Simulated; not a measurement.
CH₆BClSSi, SMILES BS[SiH](C)Cl, energies of removing a hydrogen

Program: the Python package of the program (0.2.0).

At the Python prompt:
```pycon
>>> import dft as az
>>> BASIS = "def2-SVP"
>>> FUNCTIONAL = "HF"
>>> def single_point(molecule, charge=0, unpaired=0):
...     calc = (
...         molecule.calculation()
...         .basis(gaussian=BASIS)  # the orbital basis, by name
...         .functional(FUNCTIONAL)
...     )
...     if charge:
...         calc = calc.charge(charge)
...     if unpaired:
...         calc = calc.spin("collinear", total=unpaired)
...     report = calc.run(threads=1, backend="cpu").report
...     if report["published_state_doubts"]:
...         print("  doubts:", report["published_state_doubts"])
...     return report["free_energy_ev"]
...
>>> def without(molecule, index):
...     rest = az.Crystal.molecule()
...     for i, site in enumerate(molecule.cartesian_sites):
...         if i != index:
...             rest = rest.atom(site.symbol, site.position_ang)
...     return rest
...
>>> system = (
...     az.Crystal.molecule()
...     .atom("B", (-1.1958, 1.17, 1.3492))
...     .atom("S", (-1.9156, 0.3945, -0.2219))
...     .atom("Si", (0.0211, 0.1132, -1.0551))
...     .atom("C", (1.0342, -1.1961, -0.0809))
...     .atom("Cl", (-0.1135, -0.5009, -3.0557))
...     .atom("H", (-0.9727, 0.5721, 2.278))
...     .atom("H", (-1.0569, 2.3868, 1.372))
...     .atom("H", (0.848, 1.3894, -0.9906))
...     .atom("H", (1.0857, -0.8641, 1.0181))
...     .atom("H", (0.3814, -2.1499, -0.0843))
...     .atom("H", (1.9494, -1.372, -0.5082))
... )
>>> whole = single_point(system, 0)
>>> hydrogen = single_point(az.Crystal.molecule().atom("H", (0, 0, 0)), 0, 1)
>>> print(f"E(molecule) = {whole:.5f} eV, E(H) = {hydrogen:.5f} eV")
E(molecule) = -32971.15283 eV, E(H) = -13.58606 eV
>>> for index in [6, 7, 10]:
...     radical = single_point(without(system, index), 0, 1)
...     print(f"H{index}: homolysis {96.485332 * (radical + hydrogen - whole):.1f} kJ/mol")
...     anion = single_point(without(system, index), -1)
...     print(f"H{index}: loss of a proton {96.485332 * (anion - whole):.1f} kJ/mol")
...
H6: homolysis 360.7 kJ/mol
H6: loss of a proton 1771.1 kJ/mol
H7: homolysis 313.7 kJ/mol
H7: loss of a proton 1648.6 kJ/mol
H10: homolysis 383.2 kJ/mol
H10: loss of a proton 1704.6 kJ/mol
```

Reading the output:
- Total energies depend on the basis set; only differences at equal settings carry meaning.
- The geometry is a force-field or estimated start, not a minimum of this method, and the basis set is short of its limit. All parts are taken at fixed geometry, without zero-point energy.
- Hartree-Fock leaves correlation out, so bond, atomisation and ionisation energies come out well too low.
- Anions want diffuse functions, which this basis lacks.
- It ran for 22 s on 1 thread of Arm Neoverse V1, with other jobs on the host, peak memory 0.35 GiB.
